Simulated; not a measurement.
## CH7BClNSi, SMILES NBC[SiH2]Cl: energies of removing a hydrogen, step by step

With the program, Python API.

Run as a notebook:

In [1]:
```python
import dft as az
```

In [2]:
```python
BASIS_SET = "def2-SVPD"
FUNCTIONAL = "pbe0"
```

In [3]:
```python
def energy_of(molecule, charge=0, unpaired=0):
    calc = (
        molecule.calculation()
        .basis(gaussian=BASIS_SET)
        .functional(FUNCTIONAL)
    )
    if charge:
        calc = calc.charge(charge)
    if unpaired:
        calc = calc.spin("collinear", total=unpaired)
    report = calc.run().report
    if report["published_state_doubts"]:
        print("  doubts:", report["published_state_doubts"])
    return report["free_energy_ev"]
```

In [4]:
```python
GEOMETRY = """
N    -1.59690   -0.51170    1.51680
B    -0.65990   -0.91000    0.43470
C     0.70440   -0.15800    0.24950
Si    0.91280    0.62420   -1.43860
Cl   -0.63070    2.08430   -1.65180
H    -1.85860    0.55720    1.33110
H    -1.12730   -0.52440    2.42890
H    -0.89230   -1.79160   -0.28370
H     0.84470    0.65220    1.07300
H     1.56430   -0.89010    0.40670
H     0.63280   -0.42040   -2.44090
H     2.18360    1.23310   -1.59170
"""
```

In [5]:
```python
def without(molecule, index):
    rest = az.Crystal.molecule()
    for i, site in enumerate(molecule.cartesian_sites):
        if i != index:
            rest = rest.atom(site.symbol, site.position_ang)
    return rest
```

In [6]:
```python
geometry = az.Crystal.molecule()
for line in GEOMETRY.strip().splitlines():
    symbol, *xyz = line.split()
    geometry = geometry.atom(symbol, [float(v) for v in xyz])
```

In [7]:
```python
whole = energy_of(geometry, 0)
hydrogen = energy_of(az.Crystal.molecule().atom("H", (0, 0, 0)), 0, 1)
print(f"E(molecule) = {whole:.5f} eV, E(H) = {hydrogen:.5f} eV")
for index in [6, 7, 9]:
    radical = energy_of(without(geometry, index), 0, 1)
    print(f"H{index}: homolysis {(radical + hydrogen - whole):.3f} eV")
```
```text
E(molecule) = -23699.17228 eV, E(H) = -13.61361 eV
H6: homolysis 4.142 eV
H7: homolysis 4.450 eV
H9: homolysis 4.605 eV
```

Reading the output:
- Total energies depend on the basis set; only differences at equal settings carry meaning.
- The geometry is a force-field or estimated start, not a minimum of this method, and the basis set is short of its limit. All parts are taken at fixed geometry, without zero-point energy.
- Finished in 21 s on 1 thread of AMD EPYC 9B45 (Zen 5), on a shared host, peak memory 0.56 GiB.
